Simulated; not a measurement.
# KTaH6: what a guessed cell relaxes into, part 2 of 3

The task: take a trial cell of KTaH6 to zero force and stress.

DFT PBE, scalar-relativistic, plane waves, PAW.

## Step 3: A loose first relaxation

File input.yaml:

```yaml
crystal:
  lattice:
    - [3.98312601, 0.0, 0.0]
    - [-1.99156301, 3.44948831, 0.0]
    - [0.0, 0.0, 5.38282553]
  atoms:
    - { symbol: K, position: [0.0, 0.0, 0.0] }
    - { symbol: Ta, position: [0.0, 0.0, 0.5] }
    - { symbol: H, position: [0.838379, 0.676758, 0.0] }
    - { symbol: H, position: [0.323242, 0.161621, 0.0] }
    - { symbol: H, position: [0.838379, 0.161621, 0.0] }
    - { symbol: H, position: [0.161621, 0.323242, 0.0] }
    - { symbol: H, position: [0.676758, 0.838379, 0.0] }
    - { symbol: H, position: [0.161621, 0.838379, 0.0] }
basis:
  ecutwfc: 420
kpoints:
  mp_grid: { grid: [6, 6, 4] }
hamiltonian:
  xc: pbe
scf:
  occupations: { method: gaussian, width: 0.1 }
  lower_state_search: "off"
output:
  forces: true
  stress: true
  eigenvalues: true
relax:
  adjacent_minimum: "off"
  f_tol: 0.04
  max_steps: 70
  cell: { stress_tol: 0.4 }
```

Run with:

```sh
$ dft run input.yaml --threads 1 --pin off --max-ram 2048MiB --backend cpu --events-out ev --progress --plain --runs-dir out
```

What it wrote:

```text
Warning: RAYON_NUM_THREADS=1 ignored (pool sized by the plan → 1); use --threads N
Engine: dft, aarch64-unknown-linux-gnu
Pseudopotentials: kind: paw
Pseudopotential: K, paw, valence charge 9, recommended cutoff 420 eV (normal), K.paw
Pseudopotential: Ta, paw, valence charge 13, recommended cutoff 420 eV (normal), Ta.paw
Pseudopotential: H, paw, valence charge 1, recommended cutoff 420 eV (normal), H.paw
Functional definition: PBE
  parameter kappa = 0.804
  parameter beta = 0.06672455060314922
  exchange = pbe_x(kappa = kappa, mu = beta*pi^2/3)
  correlation = pbe_c(beta = beta)
Crystal: 8 atoms, lattice volume = 73.959 Å³
Basis set: ecut = 420 eV, 1445 PW (Γ), exchange–correlation on 54×54×72 points (8 copies of the dense FFT grid, shifted against one another)
Bands: 22, of which v1, the nominal top of the filled ones, is band 14 counted from 1 (13 counted from 0)
Symmetry: 24 space group operations
Space group: P6/mmm (ITA 191), of the structure as read, at distance tolerance 4.2e-5 Å
k-points: 21 of 144
Non-local potential: K, projectors of the file, l = 0: 3, l = 1: 2, l = 2: 2
Non-local potential: Ta, projectors of the file, l = 0: 3, l = 1: 2, l = 2: 2, l = 3: 1
Non-local potential: H, projectors of the file, l = 0: 2, l = 1: 1
PAW form: soft (Blöchl's): semilocal exchange-correlation on the pseudo side does not see the compensation charge
PAW one-centre angular grid: K, 110 points (default); XC on 64 Gauss nodes
PAW one-centre angular grid: Ta, 590 points (default); XC on 64 Gauss nodes
PAW one-centre angular grid: H, 110 points (default); XC on 64 Gauss nodes
Initial density: superposition of atomic densities (neutral atoms: chi_scale 0, normalization atom), corrected by the library's trained network
Initial wavefunctions: pseudopotential atomic-orbital guess
Functional: x = pbe(κ = 0.804, μ = 0.2195149727645171), c = pbe(β = 0.06672455060314922)
SCF iter   1: F=—  HF=-11544.784727 eV  |F-HF|=—  |Δ(HF+E_count)|=         —  Δρ=2.19e-1  dr2=6.53e1  ethr=1.77e-3  ⟨swp⟩=7.9  Hψ=2964  notcnv=0
preconditioner: auto → Kerker (q_TF=auto, 2.321 Å⁻¹)  [metal: Δε(μ)=0.015 eV  Ē_g=6.744 eV  σ=0.100 eV  W_gap=0.08  n_scr=20 (ndim 8)  ℏωp=15.0 eV  f_vac=0.000  D(μ)=2.90/eV (n_scr^D=22)]
SCF iter   2: F=—  HF=-11531.088096 eV  |F-HF|=—  |Δ(HF+E_count)|=    1.37e1  Δρ=1.26e-1  dr2=2.08e1  ethr=1.77e-3  ⟨swp⟩=4.0  Hψ=1414  notcnv=0  defer=36
SCF iter   3: F=—  HF=-11525.305367 eV  |F-HF|=—  |Δ(HF+E_count)|=    5.78e0  Δρ=4.31e-2  dr2=1.81e0  ethr=1.77e-3  ⟨swp⟩=4.0  Hψ=1371  notcnv=0  defer=34
SCF iter   4: F=—  HF=-11524.897660 eV  |F-HF|=—  |Δ(HF+E_count)|=   4.08e-1  Δρ=1.48e-2  dr2=3.09e-1  ethr=1.77e-3  ⟨swp⟩=3.6  Hψ=1103  notcnv=0  defer=34
SCF iter   5: F=—  HF=-11524.859599 eV  |F-HF|=—  |Δ(HF+E_count)|=   3.81e-2  Δρ=3.87e-3  dr2=1.95e-2  ethr=1.10e-3  ⟨swp⟩=2.8  Hψ=716  notcnv=0  defer=32
SCF iter   6: F=—  HF=-11524.859883 eV  |F-HF|=—  |Δ(HF+E_count)|=   2.84e-4  Δρ=8.07e-4  dr2=8.21e-4  ethr=6.95e-5  ⟨swp⟩=2.3  Hψ=574  notcnv=0  defer=30
SCF iter   7: F=—  HF=-11524.859986 eV  |F-HF|=—  |Δ(HF+E_count)|=   1.03e-4  Δρ=1.88e-4  dr2=4.25e-5  ethr=2.93e-6  ⟨swp⟩=2.4  Hψ=617  notcnv=0  defer=30
SCF iter   8: F=—  HF=-11524.859974 eV  |F-HF|=—  |Δ(HF+E_count)|=   1.20e-5  Δρ=5.83e-5  dr2=3.35e-6  ethr=1.52e-7  ⟨swp⟩=3.2  Hψ=795  notcnv=0  defer=30
SCF iter   9: F=—  HF=-11524.859974 eV  |F-HF|=—  |Δ(HF+E_count)|=   2.13e-7  Δρ=1.41e-5  dr2=3.26e-7  ethr=1.20e-8  ⟨swp⟩=2.6  Hψ=702  notcnv=0  defer=30
SCF iter  10: F=-11524.859974 eV  HF=-11524.859974 eV  |F-HF|=2.82e-8  |Δ(HF+E_count)|=   1.82e-8  Δρ=5.37e-6  dr2=4.46e-8  ethr=3.57e-10  ⟨swp⟩=12.7  Hψ=2911  notcnv=0
SCF 1 converged in 10 iterations: F = -11524.859974 eV  dr2 = 4.46e-8
relax step   1: F+E_penalty+E_count = -11524.85997405 eV  Δ(F+E_penalty+E_count) = +0.000e0 eV  max|allowed force component| = 1.390e1 eV/Å  Δτ_max = 0.0000 Å  P = +59.261 GPa  Ω = 73.959 Å³  (10 SCF iters, dr2 threshold 1.00e-7 eV, accepted)
Crystal: 8 atoms, lattice volume = 68.331 Å³
Basis set: ecut = 420 eV, 1351 PW (Γ), exchange–correlation on 54×54×72 points (8 copies of the dense FFT grid, shifted against one another)
Initial density: handed on by an earlier stage of this run
Initial wavefunctions: those handed on with the density
SCF iter   1: F=—  HF=-11533.879293 eV  |F-HF|=—  |Δ(HF+E_count)|=         —  Δρ=5.07e-2  dr2=1.78e0  ethr=3.10e-3  ⟨swp⟩=7.8  Hψ=2507  notcnv=0
preconditioner: auto → Kerker (q_TF=auto, 2.351 Å⁻¹)  [metal: Δε(μ)=0.110 eV  Ē_g=7.357 eV  σ=0.100 eV  W_gap=0.45  n_scr=22 (ndim 8)  ℏωp=16.8 eV  f_vac=0.000  D(μ)=2.88/eV (n_scr^D=22)]
SCF iter   2: F=—  HF=-11533.529607 eV  |F-HF|=—  |Δ(HF+E_count)|=   3.50e-1  Δρ=2.17e-2  dr2=2.26e-1  ethr=3.10e-3  ⟨swp⟩=2.3  Hψ=891  notcnv=0  defer=41
SCF iter   3: F=—  HF=-11533.477045 eV  |F-HF|=—  |Δ(HF+E_count)|=   5.26e-2  Δρ=5.60e-3  dr2=1.30e-2  ethr=8.08e-4  ⟨swp⟩=2.4  Hψ=722  notcnv=0  defer=41
SCF iter   4: F=—  HF=-11533.473676 eV  |F-HF|=—  |Δ(HF+E_count)|=   3.37e-3  Δρ=7.76e-4  dr2=8.79e-4  ethr=4.66e-5  ⟨swp⟩=2.4  Hψ=611  notcnv=0  defer=41
SCF iter   5: F=—  HF=-11533.473497 eV  |F-HF|=—  |Δ(HF+E_count)|=   1.79e-4  Δρ=3.02e-4  dr2=9.70e-5  ethr=3.14e-6  ⟨swp⟩=1.7  Hψ=507  notcnv=0  defer=41
SCF iter   6: F=—  HF=-11533.473462 eV  |F-HF|=—  |Δ(HF+E_count)|=   3.50e-5  Δρ=6.73e-5  dr2=2.31e-6  ethr=3.46e-7  ⟨swp⟩=2.4  Hψ=675  notcnv=0  defer=41
SCF iter   7: F=-11533.473462 eV  HF=-11533.473462 eV  |F-HF|=5.30e-8  |Δ(HF+E_count)|=   3.93e-7  Δρ=1.74e-5  dr2=2.59e-7  ethr=2.86e-9  ⟨swp⟩=11.3  Hψ=2384  notcnv=0
SCF 2 converged in 7 iterations: F = -11533.473462 eV  dr2 = 2.59e-7
relax step   2: F+E_penalty+E_count = -11533.47346241 eV  Δ(F+E_penalty+E_count) = -8.613e0 eV  max|allowed force component| = 7.928e0 eV/Å  Δτ_max = 0.1882 Å  P = +40.115 GPa  Ω = 68.331 Å³  energy of the carried Pulay correction = +1.533e-2 eV  (7 SCF iters, dr2 threshold 8.00e-7 eV, accepted)
Crystal: 8 atoms, lattice volume = 75.066 Å³
Basis set: ecut = 420 eV, 1507 PW (Γ), exchange–correlation on 54×54×72 points (8 copies of the dense FFT grid, shifted against one another)
SCF iter   1: F=—  HF=-11540.289339 eV  |F-HF|=—  |Δ(HF+E_count)|=         —  Δρ=6.33e-2  dr2=8.65e0  ethr=3.10e-3  ⟨swp⟩=6.3  Hψ=2337  notcnv=0  defer=2
preconditioner: auto → Kerker (q_TF=auto, 2.315 Å⁻¹)  [metal: Δε(μ)=0.039 eV  Ē_g=9.681 eV  σ=0.100 eV  W_gap=0.21  n_scr=22 (ndim 8)  ℏωp=18.2 eV  f_vac=0.000  D(μ)=7.71/eV (n_scr^D=96)]
SCF iter   2: F=—  HF=-11539.699114 eV  |F-HF|=—  |Δ(HF+E_count)|=   5.90e-1  Δρ=2.58e-2  dr2=8.12e-1  ethr=3.10e-3  ⟨swp⟩=2.0  Hψ=817  notcnv=0  defer=37
SCF iter   3: F=—  HF=-11539.585525 eV  |F-HF|=—  |Δ(HF+E_count)|=   1.14e-1  Δρ=9.48e-3  dr2=1.85e-1  ethr=2.90e-3  ⟨swp⟩=1.6  Hψ=443  notcnv=0  defer=37
SCF iter   4: F=—  HF=-11539.574845 eV  |F-HF|=—  |Δ(HF+E_count)|=   1.07e-2  Δρ=2.87e-3  dr2=5.46e-3  ethr=6.61e-4  ⟨swp⟩=1.4  Hψ=575  notcnv=0  defer=36
SCF iter   5: F=—  HF=-11539.575134 eV  |F-HF|=—  |Δ(HF+E_count)|=   2.90e-4  Δρ=2.89e-3  dr2=1.84e-2  ethr=1.95e-5  ⟨swp⟩=2.0  Hψ=638  notcnv=0  defer=36
SCF iter   6: F=—  HF=-11539.573707 eV  |F-HF|=—  |Δ(HF+E_count)|=   1.43e-3  Δρ=7.09e-4  dr2=1.33e-3  ethr=1.95e-5  ⟨swp⟩=1.0  Hψ=433  notcnv=0  defer=36
SCF iter   7: F=—  HF=-11539.573633 eV  |F-HF|=—  |Δ(HF+E_count)|=   7.48e-5  Δρ=3.35e-4  dr2=2.98e-4  ethr=4.77e-6  ⟨swp⟩=1.1  Hψ=424  notcnv=0  defer=36
SCF iter   8: F=—  HF=-11539.573611 eV  |F-HF|=—  |Δ(HF+E_count)|=   2.16e-5  Δρ=7.88e-5  dr2=2.17e-5  ethr=1.06e-6  ⟨swp⟩=1.3  Hψ=450  notcnv=0  defer=36
SCF iter   9: F=—  HF=-11539.573609 eV  |F-HF|=—  |Δ(HF+E_count)|=   1.58e-6  Δρ=3.49e-5  dr2=3.14e-6  ethr=7.76e-8  ⟨swp⟩=1.7  Hψ=447  notcnv=0  defer=36
SCF iter  10: F=—  HF=-11539.573609 eV  |F-HF|=—  |Δ(HF+E_count)|=   1.72e-7  Δρ=1.72e-5  dr2=9.17e-7  ethr=2.86e-9  ⟨swp⟩=10.8  Hψ=1936  notcnv=0
SCF iter  11: F=-11539.573609 eV  HF=-11539.573609 eV  |F-HF|=7.53e-9  |Δ(HF+E_count)|=   8.12e-8  Δρ=1.93e-6  dr2=8.44e-9  ethr=2.86e-9  ⟨swp⟩=3.8  Hψ=1081  notcnv=0
SCF 3 converged in 11 iterations: F = -11539.573609 eV  dr2 = 8.44e-9
relax step   3: F+E_penalty+E_count = -11539.57360920 eV  Δ(F+E_penalty+E_count) = -6.100e0 eV  max|allowed force component| = 5.350e0 eV/Å  Δτ_max = 0.1408 Å  P = +23.213 GPa  Ω = 75.066 Å³  energy of the carried Pulay correction = -2.879e-3 eV  (11 SCF iters, dr2 threshold 8.00e-7 eV, accepted)
[... from here on, the SCF cycles and remarks between the steps are left out ...]
relax step   4: F+E_penalty+E_count = -11545.58109521 eV  Δ(F+E_penalty+E_count) = -6.007e0 eV  max|allowed force component| = 3.594e0 eV/Å  Δτ_max = 0.1981 Å  P = +14.611 GPa  Ω = 79.494 Å³  energy of the carried Pulay correction = -1.398e-2 eV  (7 SCF iters, dr2 threshold 8.00e-7 eV, accepted)
relax step   5: F+E_penalty+E_count = -11546.89148836 eV  Δ(F+E_penalty+E_count) = -1.310e0 eV  max|allowed force component| = 3.669e0 eV/Å  Δτ_max = 0.1991 Å  P = +15.501 GPa  Ω = 84.381 Å³  energy of the carried Pulay correction = -2.551e-2 eV  (8 SCF iters, dr2 threshold 8.00e-7 eV, accepted)
relax step   6: F+E_penalty+E_count = -11548.22020372 eV  Δ(F+E_penalty+E_count) = -1.329e0 eV  max|allowed force component| = 5.219e-1 eV/Å  Δτ_max = 0.0725 Å  P = +7.539 GPa  Ω = 92.739 Å³  energy of the carried Pulay correction = -4.368e-2 eV  (7 SCF iters, dr2 threshold 8.00e-7 eV, accepted)
relax step   7: F+E_penalty+E_count = -11548.69327636 eV  Δ(F+E_penalty+E_count) = -4.731e-1 eV  max|allowed force component| = 1.110e-1 eV/Å  Δτ_max = 0.0230 Å  P = +5.046 GPa  Ω = 102.312 Å³  energy of the carried Pulay correction = -6.241e-2 eV  (7 SCF iters, dr2 threshold 8.00e-7 eV, accepted)
relax step   8: F+E_penalty+E_count = -11548.99564554 eV  Δ(F+E_penalty+E_count) = -3.024e-1 eV  max|allowed force component| = 9.612e-3 eV/Å  Δτ_max = 0.0138 Å  P = +3.020 GPa  Ω = 113.210 Å³  energy of the carried Pulay correction = -8.146e-2 eV  (8 SCF iters, dr2 threshold 8.00e-7 eV, accepted)
relax step   9: F+E_penalty+E_count = -11549.15359773 eV  Δ(F+E_penalty+E_count) = -1.580e-1 eV  max|allowed force component| = 2.935e-2 eV/Å  Δτ_max = 0.0128 Å  P = +1.381 GPa  Ω = 124.185 Å³  energy of the carried Pulay correction = -9.860e-2 eV  (8 SCF iters, dr2 threshold 8.00e-7 eV, accepted)
relax step  10: F+E_penalty+E_count = -11549.18804046 eV  Δ(F+E_penalty+E_count) = -3.444e-2 eV  max|allowed force component| = 1.857e-2 eV/Å  Δτ_max = 0.0087 Å  P = +0.087 GPa  Ω = 134.371 Å³  energy of the carried Pulay correction = -1.130e-1 eV  (7 SCF iters, dr2 threshold 8.00e-7 eV, accepted)
relax step  11: F+E_penalty+E_count = -11549.44105550 eV  Δ(F+E_penalty+E_count) = -2.530e-1 eV  max|allowed force component| = 8.256e-2 eV/Å  Δτ_max = 0.0000 Å  P = +1.237 GPa  Ω = 134.371 Å³  stress off target by 1.40e0 GPa  SCF on the basis re-selected at this cell (its energy is not comparable with the rows above)  (8 SCF iters)
relax step  12: F+E_penalty+E_count = -11549.50534901 eV  Δ(F+E_penalty+E_count) = -6.429e-2 eV  max|allowed force component| = 6.032e-2 eV/Å  Δτ_max = 0.0108 Å  P = +0.556 GPa  Ω = 145.706 Å³  energy of the carried Pulay correction = -6.292e-3 eV  (8 SCF iters, dr2 threshold 8.00e-7 eV, accepted)
relax step  13: F+E_penalty+E_count = -11549.51663194 eV  Δ(F+E_penalty+E_count) = -1.128e-2 eV  max|allowed force component| = 1.087e-1 eV/Å  Δτ_max = 0.0154 Å  P = +0.044 GPa  Ω = 160.845 Å³  energy of the carried Pulay correction = -1.585e-2 eV  (8 SCF iters, dr2 threshold 8.00e-7 eV, accepted)
relax step  14: F+E_penalty+E_count = -11549.52160161 eV  Δ(F+E_penalty+E_count) = -4.970e-3 eV  max|allowed force component| = 5.565e-2 eV/Å  Δτ_max = 0.0033 Å  P = -0.048 GPa  Ω = 158.990 Å³  energy of the carried Pulay correction = -1.439e-2 eV  (8 SCF iters, dr2 threshold 7.39e-7 eV, accepted)
relax step  15: F+E_penalty+E_count = -11549.52257910 eV  Δ(F+E_penalty+E_count) = -9.775e-4 eV  max|allowed force component| = 5.775e-5 eV/Å  Δτ_max = 0.0008 Å  P = +0.007 GPa  Ω = 159.006 Å³  energy of the carried Pulay correction = -1.448e-2 eV  (7 SCF iters, dr2 threshold 1.94e-7 eV, accepted)
iter 1 solved again at ethr=1.85e-6 eV; its pass at ethr=3.10e-3 eV (dr2=5.19e-4 eV) is discarded
SCF iter   1: F=—  HF=-11549.533297 eV  |F-HF|=—  |Δ(HF+E_count)|=         —  Δρ=5.55e-4  dr2=1.18e-4  ethr=1.85e-6  ⟨swp⟩=2.1  Hψ=3364  notcnv=0
preconditioner: auto → LDOS  [metal: Δε(μ)=0.003 eV  Ē_g=1.962 eV  σ=0.100 eV  W_gap=0.02  n_scr=22 (ndim 8)  ℏωp=8.3 eV  f_vac=0.016  D(μ)=19.29/eV (n_scr^D=272)  β→1.0]
SCF iter   2: F=—  HF=-11549.541203 eV  |F-HF|=—  |Δ(HF+E_count)|=   7.91e-3  Δρ=2.19e-4  dr2=8.25e-5  ethr=4.20e-7  ⟨swp⟩=2.0  Hψ=604  notcnv=0
SCF iter   3: F=—  HF=-11549.541168 eV  |F-HF|=—  |Δ(HF+E_count)|=   3.48e-5  Δρ=2.35e-4  dr2=7.89e-5  ethr=2.94e-7  ⟨swp⟩=1.4  Hψ=509  notcnv=0
SCF iter   4: F=—  HF=-11549.541177 eV  |F-HF|=—  |Δ(HF+E_count)|=   8.88e-6  Δρ=9.20e-5  dr2=1.27e-5  ethr=2.82e-7  ⟨swp⟩=1.0  Hψ=462  notcnv=0
SCF iter   5: F=—  HF=-11549.541177 eV  |F-HF|=—  |Δ(HF+E_count)|=   5.71e-7  Δρ=2.51e-5  dr2=1.06e-6  ethr=4.54e-8  ⟨swp⟩=1.0  Hψ=462  notcnv=0
SCF iter   6: F=—  HF=-11549.541180 eV  |F-HF|=—  |Δ(HF+E_count)|=   3.07e-6  Δρ=4.32e-6  dr2=5.63e-8  ethr=3.78e-9  ⟨swp⟩=1.0  Hψ=467  notcnv=0
SCF iter   7: F=—  HF=-11549.541180 eV  |F-HF|=—  |Δ(HF+E_count)|=  2.46e-10  Δρ=1.31e-6  dr2=7.32e-9  ethr=2.01e-10  ⟨swp⟩=2.0  Hψ=655  notcnv=0
SCF iter   8: F=-11549.541180 eV  HF=-11549.541180 eV  |F-HF|=4.77e-10  |Δ(HF+E_count)|=   2.31e-9  Δρ=6.23e-7  dr2=1.36e-9  ethr=1.83e-11  ⟨swp⟩=4.0  Hψ=1244  notcnv=0
SCF 16 converged in 8 iterations: F = -11549.541180 eV  dr2 = 1.36e-9
relax step  16: F+E_penalty+E_count = -11549.54117976 eV  Δ(F+E_penalty+E_count) = -1.860e-2 eV  max|allowed force component| = 1.298e-2 eV/Å  Δτ_max = 0.0000 Å  P = +0.050 GPa  Ω = 159.006 Å³  stress off target by 5.44e-2 GPa  SCF on the basis re-selected at this cell (its energy is not comparable with the rows above)  (8 SCF iters)
basis re-selected at this cell: Δ(F+E_penalty+E_count) = -1.860e-2 eV, ΔP = +0.043 GPa vs the last step (what re-selecting the basis moved, of the pressure what is left beyond the Pulay correction that the steps carried, after the strain that the cell walked since its last selection, with what the two solves' SCF thresholds leave and, on support functions, any second-order correction that the steps lacked; it is no measure of the basis error at this ecutwfc). This SCF's stress stands 5.44e-2 GPa from its target on what of the cell is left free (relax.cell.stress_tol is 4.00e-1 GPa) and its largest allowed force component is 1.30e-2 eV/Å (relax.f_tol is 4.00e-2 eV/Å): within both
SCF converged after 8 iterations
Free energy (F): -11549.541180 eV
Harris-Foulkes:  -11549.541180 eV  (|F-HF|=4.77e-10)
Internal energy: -11549.444631 eV  (E = F + TS)
E sigma→0 (E₀):  -11549.492905 eV
Entropy (-TS):   -0.096549 eV (-12.069 meV/atom)
Fermi energy:    1.947156 eV
--- Per-component energies (eV) ---
  E_band       = -489.680987
  E_kinetic    = 685.945962
  E_local      = -2231.408783  (includes V_loc(G=0)·N_el)
  E_nonlocal   = 36.353965
  E_hartree    = 791.904852
  E_xc         = -395.254488
  E_vxc        = -422.377911  (∫ρ·V_xc dr)
  E_paw        = -9179.445130  (= ΣΔE_a)
  E_vpaw       = -141.998158  (= ΣTr[D̂ρ^β])
  E_aug_tail   = -0.005748  (compensation charges beyond the density's cutoff)
  E_ewald      = -1257.535261
  E_smearing   = -0.096549  (= −TS)
  E_closure    = 0.000000  (closes the sum)
  Σ components = -11549.541180   (vs F -11549.541180, Δ=0.00e0)
--- Forces (eV/Å), atoms counted from 1 ---
  atom   1  K      0.00000000     0.00000000     0.00000000
  atom   2  Ta     0.00000000     0.00000000     0.00000000
  atom   3  H      0.00000000    -0.01298295     0.00000000
  atom   4  H      0.01124357     0.00649148     0.00000000
  atom   5  H     -0.01124357     0.00649148     0.00000000
  atom   6  H     -0.00000000     0.01298295     0.00000000
  atom   7  H     -0.01124357    -0.00649148     0.00000000
  atom   8  H      0.01124357    -0.00649148     0.00000000
  max |Σ_I F_I| component: 2.60e-18 eV/Å
--- Stress (GPa, compression-positive) ---
        0.054450      -0.000000       0.000000
       -0.000000       0.054450       0.000000
        0.000000       0.000000       0.041443
  P = ⅓ Tr σ = 0.0501 GPa (0.501 kbar)
--- Band table (eV; the first three rows and the last of 21) ---
  k-point 0: bands = ["-67.1317", "-33.6560", "-33.6560", "-33.3906", "-28.5790", "-12.1890", "-12.1760", "-12.1760", "-9.1961", "-7.7689", "-0.5440", "1.5826", "1.5826", "1.7909", "2.0925", "2.0925", "2.3508", "2.3508", "3.2574", "3.9014", "3.9014", "7.2126"]
  k-point 1: bands = ["-67.1317", "-33.6560", "-33.6560", "-33.3908", "-28.5780", "-12.2030", "-12.1763", "-12.1763", "-9.1944", "-7.7689", "-0.5050", "1.6672", "1.6672", "1.9591", "2.1110", "2.1110", "2.2394", "2.2394", "3.3862", "4.0481", "4.0481", "6.4463"]
  k-point 2: bands = ["-67.1317", "-33.6560", "-33.6560", "-33.3911", "-28.5771", "-12.2170", "-12.1767", "-12.1767", "-9.1923", "-7.7689", "-0.4773", "1.8083", "1.8083", "2.0718", "2.0718", "2.1290", "2.1290", "2.2443", "3.4225", "4.2552", "4.2552", "5.8755"]
  k-point 20: bands = ["-67.1317", "-33.6563", "-33.6563", "-33.3911", "-28.5757", "-12.2588", "-12.2588", "-12.2138", "-8.3906", "-8.3906", "0.5983", "0.7543", "1.9223", "1.9223", "1.9761", "1.9761", "2.4400", "3.4678", "3.4678", "3.4816", "3.4816", "4.9092"]
--- Relaxed structure (14 steps of the walk, 14 accepted, 2 SCFs on fresh bases) ---
  F+E_penalty+E_count = -11549.54117976 eV   max|allowed force component| = 1.298e-2 eV/Å   (the final SCF, on the basis selected at the relaxed cell)
  cell:  # Å, volume = 159.0064 Å³
    - [5.3113786019380544, 3.849395888636803e-9, 0.0]
    - [-2.655689304302702, 4.599788796470732, 0.0]
    - [0.0, 0.0, 6.508326495207828]
  atoms:
    - { symbol: K, position: [2.8032468922452797e-18, -3.205942788150266e-18, 0.0] }
    - { symbol: Ta, position: [2.8032468922452793e-18, -3.2059427881502686e-18, 0.5] }
    - { symbol: H, position: [0.7317446224149621, 0.46348924482992404, 0.0] }
    - { symbol: H, position: [0.5365107551700761, 0.26825537758503804, 0.0] }
    - { symbol: H, position: [0.731744622414962, 0.268255377585038, 0.0] }
    - { symbol: H, position: [0.2682553775850379, 0.536510755170076, 0.0] }
    - { symbol: H, position: [0.4634892448299238, 0.7317446224149617, 0.0] }
    - { symbol: H, position: [0.26825537758503815, 0.7317446224149622, 0.0] }
```

Wall time 42 s (1 thread of Arm Neoverse V2, shared host); peak memory 0.41 GiB.

Step by step:

```csv
step,E - E(step 1) (eV/cell),largest force component (eV/Å),pressure (GPa),volume (Å³)
1,0.0000,13.9033,59.26,73.96
2,-8.6135,7.9276,40.12,68.33
3,-14.7136,5.3504,23.21,75.07
4,-20.7211,3.5942,14.61,79.49
5,-22.0315,3.6690,15.50,84.38
6,-23.3602,0.5219,7.54,92.74
7,-23.8333,0.1110,5.05,102.31
8,-24.1357,0.0096,3.02,113.21
9,-24.2936,0.0294,1.38,124.18
10,-24.3281,0.0186,0.09,134.37
11,-24.5811,0.0826,1.24,134.37
12,-24.6454,0.0603,0.56,145.71
13,-24.6567,0.1087,0.04,160.84
14,-24.6616,0.0557,-0.05,158.99
15,-24.6626,0.0001,0.01,159.01
16,-24.6812,0.0130,0.05,159.01
```

Step 1 is the start. Steps 11, 16 each repeat the geometry before them on a plane-wave basis chosen anew, so the energy can jump there without any move.

|  | before | after | change |
| --- | --- | --- | --- |
| a (Å) | 3.983 | 5.311 | +33.3 % |
| b (Å) | 3.983 | 5.311 | +33.3 % |
| c (Å) | 5.383 | 6.508 | +20.9 % |
| volume (Å³/atom) | 9.24 | 19.88 | +115.0 % |
| shortest distance (Å) | 1.115 | 1.037 | -7.0 % |
| space group (0.01 Å) | P6/mmm | P6/mmm | same |

Forces and stress were held to the start's 24 operations: a distortion of lower symmetry was not tested.

[end of part 2 of 3]
